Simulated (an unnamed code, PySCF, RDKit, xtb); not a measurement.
# Solving CH5BFO+, step by step, part 2 of 2

Given the formula CH5BFO+ (charge +1) and nothing else, which arrangement of the atoms is the most stable in the gas at 298.15 K, and what are its properties?

xtb, the unnamed code and PySCF; isolated molecules.

**12. Density, orbitals and dipole (PBE0/def2-TZVPD)**

File input.yaml:

```yaml
crystal:
  periodic: [false, false, false]
  atoms:
    - symbol: C
      position_ang: [0.054049, -0.264938, -1.584220]
    - symbol: B
      position_ang: [0.282282, -1.762611, -1.430161]
    - symbol: F
      position_ang: [1.370204, -2.460260, -1.373945]
    - symbol: O
      position_ang: [-0.887457, -2.684953, -1.315707]
    - symbol: H
      position_ang: [0.548393, 0.074470, -2.512492]
    - symbol: H
      position_ang: [0.583163, 0.259699, -0.768231]
    - symbol: H
      position_ang: [-0.991819, 0.070176, -1.599232]
    - symbol: H
      position_ang: [-0.778004, -3.654479, -1.216048]
    - symbol: H
      position_ang: [-1.818466, -2.388596, -1.332224]
basis:
  gaussian: {orbitals: def2-TZVPD}
total_charge: 1
hamiltonian: {xc: pbe0}
output: {forces: true, orbitals: {seedname: orbitals}}
```

Command:

```
dft run input.yaml --threads 2 --pin off --max-ram 4350MiB --events-out events.jsonl --progress --plain --runs-dir runs
```

Output (excerpt; [...] marks lines left out):

```text
Warning: RAYON_NUM_THREADS=2 ignored (pool sized by the plan → 2); use --threads N
Functional definition: PBE0
  name "PBE0"
[...]
975 factors; their error is unknown
[...]
mean field -6549.32464712 eV, -240.6832414899 hartree, gradient 6.4e-5 eV, S^2 0.000000; 0 other end points of the search recorded, 0 dependent functions left out
[...]
reference -6549.32468080 eV, -240.6832427278 hartree; 16, 16 occupied and 183, 183 virtual orbitals, 975 factors
Total energy: -6549.32468080 eV, -240.6832427278 hartree
Atom 0 at     0.054049    -0.264938    -1.584220 Å, force     0.058586     0.301936    -0.033231 eV/Å
Atom 1 at     0.282282    -1.762611    -1.430161 Å, force    -0.009982    -0.181017     0.017444 eV/Å
Atom 2 at     1.370204    -2.460260    -1.373945 Å, force    -0.190843     0.099454    -0.006901 eV/Å
Atom 3 at    -0.887457    -2.684953    -1.315707 Å, force    -0.117027    -0.140185     0.016946 eV/Å
Atom 4 at     0.548393     0.074470    -2.512492 Å, force    -0.143081    -0.090488     0.212982 eV/Å
Atom 5 at     0.583163     0.259699    -0.768231 Å, force    -0.151147    -0.132214    -0.183103 eV/Å
Atom 6 at    -0.991819     0.070176    -1.599232 Å, force     0.261136    -0.102532     0.005987 eV/Å
Atom 7 at    -0.778004    -3.654479    -1.216048 Å, force    -0.012219     0.303818    -0.031491 eV/Å
Atom 8 at    -1.818466    -2.388596    -1.332224 Å, force     0.304575    -0.058772     0.001367 eV/Å
Dipole moment:    -0.962867    -0.335353     0.049829 e Å
```

It took 6.9 s on 2 threads of Intel Xeon at 2.50GHz (Skylake/Cascade Lake), shared host.

**13. Frequencies after a tight-binding relaxation (GFN2-xTB)**

File start.xyz:

```xyz
9
c142a
C      0.054049    -0.264938    -1.584220
B      0.282282    -1.762611    -1.430161
F      1.370204    -2.460260    -1.373945
O     -0.887457    -2.684953    -1.315707
H      0.548393     0.074470    -2.512492
H      0.583163     0.259699    -0.768231
H     -0.991819     0.070176    -1.599232
H     -0.778004    -3.654479    -1.216048
H     -1.818466    -2.388596    -1.332224
```

Command:

```
xtb start.xyz --gfn 2 --ohess tight --chrg 1
```

Output (excerpt; [...] marks lines left out):

```text
* xtb version 6.7.1
[...]
          :  # basis functions                  21          :
[...]
          :  # electrons                        24          :
[...]
          :  Hamiltonian                  GFN2-xTB          :
[...]
          :  net charge                          1          :
          :  unpaired electrons                  0          :
[...]
   *** convergence criteria satisfied after 11 iterations ***
[...]
   *** GEOMETRY OPTIMIZATION CONVERGED AFTER 8 ITERATIONS ***
[...]
   *** convergence criteria satisfied after 3 iterations ***
[...]
         ::                     SUMMARY                     ::
         :::::::::::::::::::::::::::::::::::::::::::::::::::::
         :: total energy             -14.325645698005 Eh    ::
         :: gradient norm              0.000100141250 Eh/a0 ::
         :: HOMO-LUMO gap              6.056455023595 eV    ::
         ::.................................................::
         :: SCC energy               -14.447479163768 Eh    ::
         :: -> isotropic ES            0.153981617545 Eh    ::
         :: -> anisotropic ES         -0.003212945481 Eh    ::
         :: -> anisotropic XC          0.000382823718 Eh    ::
         :: -> dispersion             -0.002310609609 Eh    ::
         :: repulsion energy           0.121833465763 Eh    ::
         :: add. restraining           0.000000000000 Eh    ::
         :: total charge               1.000000000000 e     ::
         :::::::::::::::::::::::::::::::::::::::::::::::::::::
[...]
        12        2.0000           -0.6576761             -17.8963 (HOMO)
        13                         -0.4351054             -11.8398 (LUMO)
[...]
molecular dipole:
                 x           y           z       tot (Debye)
 q only:       -1.680      -3.844      -2.616
   full:       -1.950      -4.201      -2.574      13.468
molecular quadrupole (traceless):
[...]
          | TOTAL ENERGY              -14.325645698006 Eh   |
          | TOTAL ENTHALPY            -14.253439379824 Eh   |
          | TOTAL FREE ENERGY         -14.288344033797 Eh   |
          | GRADIENT NORM               0.000100120125 Eh/α |
[...]
```

**14. Electronic excitations (TD-B3LYP/def2-SVPD)**

An in-house driver calls PySCF's response routines at TD-B3LYP/def2-SVPD; it has no typed input.

Output:

```text
coarse grid: 7448 points
cycle   1  E = -240.5719917483  dE =  6.590e-01  |g| = 5.981e-01  |ddm| = 3.753e+00
cycle   2  E = -240.5272841074  dE =  4.471e-02  |g| = 8.136e-01  |ddm| = 1.216e+00
cycle   3  E = -240.6412284218  dE = -1.139e-01  |g| = 1.010e-01  |ddm| = 6.578e-01
cycle   4  E = -240.6427993137  dE = -1.571e-03  |g| = 3.412e-02  |ddm| = 1.057e-01
cycle   5  E = -240.6430300007  dE = -2.307e-04  |g| = 7.343e-03  |ddm| = 3.122e-02
cycle   6  E = -240.6430391851  dE = -9.184e-06  |g| = 2.553e-03  |ddm| = 7.413e-03
final grid: 72088 points
cycle   7  E = -240.6810019089  dE = -4.139e-05  |g| = 6.064e-03  |ddm| = 5.751e-02
cycle   8  E = -240.6809947951  dE =  7.114e-06  |g| = 8.875e-03  |ddm| = 9.467e-03
cycle   9  E = -240.6810085141  dE = -1.372e-05  |g| = 5.597e-04  |ddm| = 5.400e-03
cycle  10  E = -240.6810085639  dE = -4.982e-08  |g| = 2.298e-04  |ddm| = 6.442e-04
cycle  11  E = -240.6810085721  dE = -8.230e-09  |g| = 5.031e-05  |ddm| = 1.824e-04
cycle  12  E = -240.6810085725  dE = -3.918e-10  |g| = 2.050e-05  |ddm| = 5.785e-05
converged SCF energy = -240.6810085725

Static polarisability (au): isotropic 29.408, principal 24.072 29.906 34.247

Singlet excitations
state   eV       nm        f      main configurations
  1   8.6243    143.8   0.01841   H->L+1 0.85, H-2->L+1 0.13
  2   8.8324    140.4   0.05394   H->L 0.98
  3   8.9916    137.9   0.00329   H-2->L+1 0.72, H-1->L 0.17, H->L+1 0.10
  4   9.0934    136.3   0.01259   H-1->L 0.82, H-2->L+1 0.14
  5   9.1404    135.6   0.01800   H-2->L 0.79, H-1->L+1 0.20
  6   9.4636    131.0   0.18493   H-1->L+1 0.76, H-2->L 0.20
  7  10.6602    116.3   0.05440   H->L+2 0.96
  8  10.7354    115.5   0.00469   H-3->L 0.94

Triplet excitations (Tamm-Dancoff, eV): 7.6732 8.3227 8.6337
```

The roots found:

| excited state | energy (eV) | strength |
| --- | --- | --- |
| 1 | 8.624 | 0.0184 |
| 2 | 8.832 | 0.0539 |
| 3 | 8.992 | 0.0033 |
| 4 | 9.093 | 0.0126 |
| 5 | 9.140 | 0.0180 |
| 6 | 9.464 | 0.1849 |
| 7 | 10.660 | 0.0544 |
| 8 | 10.735 | 0.0047 |

**15. NMR shieldings (GIAO PBE0/pcSseg-1)**

An in-house driver calls PySCF's response routines at GIAO PBE0/pcSseg-1; it has no typed input.

Output:

```text
coarse grid: 7448 points
cycle   1  E = -240.4596415397  dE =  6.887e-01  |g| = 5.676e-01  |ddm| = 2.374e+00
cycle   2  E = -240.4382306438  dE =  2.141e-02  |g| = 7.189e-01  |ddm| = 6.720e-01
cycle   3  E = -240.5191344022  dE = -8.090e-02  |g| = 8.823e-02  |ddm| = 3.704e-01
cycle   4  E = -240.5201761733  dE = -1.042e-03  |g| = 3.194e-02  |ddm| = 5.775e-02
cycle   5  E = -240.5203669386  dE = -1.908e-04  |g| = 5.818e-03  |ddm| = 1.780e-02
cycle   6  E = -240.5203719639  dE = -5.025e-06  |g| = 2.249e-03  |ddm| = 3.786e-03
final grid: 72088 points
cycle   7  E = -240.5547903924  dE = -4.348e-05  |g| = 3.303e-03  |ddm| = 1.419e-02
cycle   8  E = -240.5547905688  dE = -1.765e-07  |g| = 3.169e-03  |ddm| = 4.256e-03
cycle   9  E = -240.5547929785  dE = -2.410e-06  |g| = 2.814e-04  |ddm| = 2.079e-03
cycle  10  E = -240.5547929922  dE = -1.366e-08  |g| = 1.358e-04  |ddm| = 2.504e-04
cycle  11  E = -240.5547929953  dE = -3.114e-09  |g| = 3.491e-05  |ddm| = 7.809e-05
cycle  12  E = -240.5547929955  dE = -1.965e-10  |g| = 8.363e-06  |ddm| = 1.931e-05
converged SCF energy = -240.5547929955

GIAO shielding tensors (ppm)
atom      isotropic    diamagn.    paramagn.     s11        s22        s33       span
  0 C      189.177     257.287     -68.110    176.360    192.135    199.038     22.678
  1 B       67.848     194.500    -126.652     11.155     72.613    119.774    108.619
  2 F      229.253     463.027    -233.774     48.389    260.927    378.443    330.053
  3 O      236.246     386.799    -150.553    194.270    216.261    298.207    103.937
  4 H       29.294      26.665       2.629     25.022     26.073     36.788     11.765
  5 H       29.292      32.231      -2.939     25.013     26.079     36.783     11.770
  6 H       30.199      31.565      -1.366     25.627     28.173     36.796     11.169
  7 H       23.851      23.224       0.626     16.668     18.514     36.371     19.703
  8 H       23.845      26.336      -2.490     16.690     19.722     35.124     18.435
```

Isotropic shieldings, averaged over atoms that the bond graph makes equivalent (absolute, not shifts):

| atoms | shielding (ppm) |
| --- | --- |
| C1 | 189.2 |
| B2 | 67.8 |
| F3 | 229.3 |
| O4 | 236.2 |
| H5, H6, H7 | 29.59 |
| H8, H9 | 23.85 |

**16. One electron fewer at the same geometry (PBE0/def2-TZVPD)**

File input.yaml:

```yaml
crystal:
  periodic: [false, false, false]
  atoms:
    - {symbol: C, position_ang: [0.054049, -0.264938, -1.584220]}
    - {symbol: B, position_ang: [0.282282, -1.762611, -1.430161]}
    - {symbol: F, position_ang: [1.370204, -2.460260, -1.373945]}
    - {symbol: O, position_ang: [-0.887457, -2.684953, -1.315707]}
    - {symbol: H, position_ang: [0.548393, 0.074470, -2.512492]}
    - {symbol: H, position_ang: [0.583163, 0.259699, -0.768231]}
    - {symbol: H, position_ang: [-0.991819, 0.070176, -1.599232]}
    - {symbol: H, position_ang: [-0.778004, -3.654479, -1.216048]}
    - {symbol: H, position_ang: [-1.818466, -2.388596, -1.332224]}
basis:
  gaussian:
    orbitals: def2-TZVPD
hamiltonian:
  xc: {name: PBE0}
total_charge: 2
magnetization:
  spin_polarized: true
  initial_magnetization: 1
```

Command:

```
dft run input.yaml --threads 2 --pin off --max-ram 4350MiB --events-out events.jsonl --progress --plain --runs-dir runs
```

Output:

```text
Warning: RAYON_NUM_THREADS=2 ignored (pool sized by the plan → 2); use --threads N
[... 2 set-up lines as earlier in the session ...]
  parameter a = 0.25
  parameter kappa = 0.804
  parameter beta = 0.06672455060314922
  exchange = (1 - a)*pbe_x(kappa = kappa, mu = beta*pi^2/3) + a*exact_x
  correlation = pbe_c(beta = beta)
975 factors; their error is unknown
mean field evaluation 1: about -6509.6146 eV, gradient 8.3e1 eV
mean field evaluation 2: about -6471.1986 eV, gradient 1.3e2 eV
mean field evaluation 4: about -6529.7107 eV, gradient 8.5e0 eV
mean field evaluation 8: about -6530.0142 eV, gradient 2.0e-1 eV
mean field evaluation 16: about -6530.0193 eV, gradient 1.4e-2 eV
mean field evaluation 32: about -6530.4168 eV, gradient 2.9e-5 eV
mean field -6530.41678240 eV, -239.9883902777 hartree, gradient 5.9e-6 eV, S^2 0.753657; 4 other end points of the search recorded, 0 dependent functions left out
reference -6530.41681067 eV, -239.9883913165 hartree; 16, 15 occupied and 183, 184 virtual orbitals, 975 factors
Total energy: -6530.41681067 eV, -239.9883913165 hartree
```

Run time: 32 s. Hardware: 2 threads of Intel Xeon at 2.50GHz (Skylake/Cascade Lake), shared host; peak memory 0.62 GiB.

Difference from the parent: 18.91 eV.

**17. One electron more at the same geometry (PBE0/def2-TZVPD)**

Edit input.yaml of step 16 so:

```diff
@@ -15,5 +15,6 @@
     orbitals: def2-TZVPD
+scf:
+  lower_state_search: off
 hamiltonian:
   xc: {name: PBE0}
-total_charge: 2
 magnetization:
```

Command:

```
dft run input.yaml --threads 2 --pin off --max-ram 4350MiB --events-out events.jsonl --progress --plain --runs-dir runs
```

Output (excerpt; [...] marks lines left out):

```text
Warning: RAYON_NUM_THREADS=2 ignored (pool sized by the plan → 2); use --threads N
[... 2 set-up lines as earlier in the session ...]
[...]
975 factors; their error is unknown
[...]
mean field -6553.76303976 eV, -240.8463494111 hartree, gradient 6.3e-6 eV, S^2 0.750614; 0 other end points of the search recorded, 0 dependent functions left out
reference -6553.76308775 eV, -240.8463511747 hartree; 17, 16 occupied and 182, 183 virtual orbitals, 975 factors
Total energy: -6553.76308775 eV, -240.8463511747 hartree
Checks for a lower state left out: stability, starts, cluster_reference, orbital_swaps, neighbouring_geometries, increment
```

Run time: 7.8 s. Hardware: 2 threads of Intel Xeon at 2.50GHz (Skylake/Cascade Lake), shared host.

Parent less the species with the added electron: 4.44 eV.

**18. The triplet at the same geometry (PBE0/def2-TZVPD)**

Edit input.yaml of step 17 so:

```diff
@@ -13,10 +13,5 @@
 basis:
-  gaussian:
-    orbitals: def2-TZVPD
-scf:
-  lower_state_search: off
-hamiltonian:
-  xc: {name: PBE0}
-magnetization:
-  spin_polarized: true
-  initial_magnetization: 1
+  gaussian: {orbitals: def2-TZVPD}
+total_charge: 1
+magnetization: {spin_polarized: true, initial_magnetization: 2}
+hamiltonian: {xc: {name: PBE0}}
```

Command:

```
dft run input.yaml --threads 2 --pin off --max-ram 4350MiB --events-out events.jsonl --progress --plain --runs-dir runs
```

Output (excerpt; [...] marks lines left out):

```text
Warning: RAYON_NUM_THREADS=2 ignored (pool sized by the plan → 2); use --threads N
[... 7 set-up lines as earlier in the session ...]
975 factors; their error is unknown
mean field evaluation 1: about -6527.1273 eV, gradient 6.3e1 eV
mean field evaluation 2: about -6494.8065 eV, gradient 1.1e2 eV
mean field evaluation 4: about -6540.1141 eV, gradient 7.0e0 eV
mean field evaluation 8: about -6540.5386 eV, gradient 1.4e0 eV
mean field evaluation 16: about -6541.4839 eV, gradient 3.8e-1 eV
mean field evaluation 32: about -6540.4322 eV, gradient 7.2e0 eV
mean field -6541.49105267 eV, -240.3953622036 hartree, gradient 2.3e-5 eV, S^2 2.005261; 6 other end points of the search recorded, 0 dependent functions left out
reference -6541.49109074 eV, -240.3953636028 hartree; 17, 15 occupied and 182, 184 virtual orbitals, 975 factors
Total energy: -6541.49109074 eV, -240.3953636028 hartree
```

Run time: 21 s. Hardware: 2 threads of Intel Xeon at 2.50GHz (Skylake/Cascade Lake), shared host.

It lies 7.83 eV above the singlet.

**19. Stability of the closed-shell solution (PBE0/def2-SVP)**

File job.py:

```python
from pyscf import gto, dft

mol = gto.Mole()
mol.atom = '''
C        0.054049      -0.264938      -1.584220
B        0.282282      -1.762611      -1.430161
F        1.370204      -2.460260      -1.373945
O       -0.887457      -2.684953      -1.315707
H        0.548393       0.074470      -2.512492
H        0.583163       0.259699      -0.768231
H       -0.991819       0.070176      -1.599232
H       -0.778004      -3.654479      -1.216048
H       -1.818466      -2.388596      -1.332224
'''
mol.basis = 'def2-svp'
mol.max_memory = 3100
mol.charge = 1
mol.verbose = 3
mol.build()

ks = dft.RKS(mol)
ks.xc = 'pbe0'
ks = ks.density_fit(auxbasis='def2-universal-jkfit')
ks.max_cycle = 100
ks.grids.level = 3
ks.kernel()
if not ks.converged:
    ks = ks.newton().run(ks.mo_coeff, ks.mo_occ)

e_final = ks.e_tot
print('Final energy', e_final)
mo_i, mo_e, stable_i, stable_e = ks.stability(internal=True, external=True, return_status=True)
print('stable: internal', stable_i, 'external', stable_e)
```

Command:

```
OMP_NUM_THREADS=2 python job.py
```

Output:

```text
converged SCF energy = -240.402203828292
Final energy -240.40220382829202
<class 'pyscf.df.df_jk.DFRKS'> wavefunction is stable in the internal stability analysis
<class 'pyscf.df.df_jk.DFRKS'> wavefunction is stable in the real -> complex stability analysis
<class 'pyscf.df.df_jk.DFRKS'> wavefunction is stable in the RHF/RKS -> UHF/UKS stability analysis
stable: internal True external True
```

**20. Summary of results**

This closing draws on all 2 parts.

```
                                                     quantity                                                                   value
                                       lowest structure found                                                CB([OH2+])F, singlet, Cs
                                                next finalist                            C[OH+]BF, singlet, 20.3 kcal/mol higher in G
                    share at equilibrium, among the finalists                                                                 100.0 %
                                                       funnel  11 starts, 9 minima at GFN2-xTB, 7 screening runs, 3 relaxed, 3 ranked
harmonic wavenumbers, lowest and highest (r2SCAN-D4/def2-SVP)                                                        66 and 3749 cm⁻¹
                          rotational constants, same geometry                                             0.3146, 0.2546, 0.1444 cm⁻¹
                                HOMO energy (PBE0/def2-TZVPD)                                                               -16.25 eV
                                LUMO energy (PBE0/def2-TZVPD)                                                                -5.97 eV
                              HOMO–LUMO gap (PBE0/def2-TZVPD)                                                                10.28 eV
                       lowest excitation (TD-B3LYP/def2-SVPD)                                                     8.62 eV (f = 0.018)
                 strongest of the states computed, same level                                                     9.46 eV (f = 0.185)
          lowest triplet excitation, same level, Tamm-Dancoff                                                                 7.67 eV
                                   vertical ionisation energy                                                                18.91 eV
               vertical recombination energy (electron added)                                                                 4.44 eV
                                vertical triplet less singlet                                                                +7.83 eV
```

**Reading.** The lowest structure found is `CB([OH2+])F`. The margin of 20.3 kcal/mol over the next finalist is beyond the usual error of the last level; it says nothing of structures that weren't ranked. GFN2-xTB, HF/STO-3G, r2SCAN-D4/def2-SVP, r2SCAN-D4/def2-SVP, relaxed, HF/def2-TZVP and MP2/def2-TZVP already put its bonding pattern lowest among the structures in one piece. Lowest found is not proven lowest: the search is finite, and each finalist counts with one conformer. Patterns outside the rules of the enumeration were met only by chance.
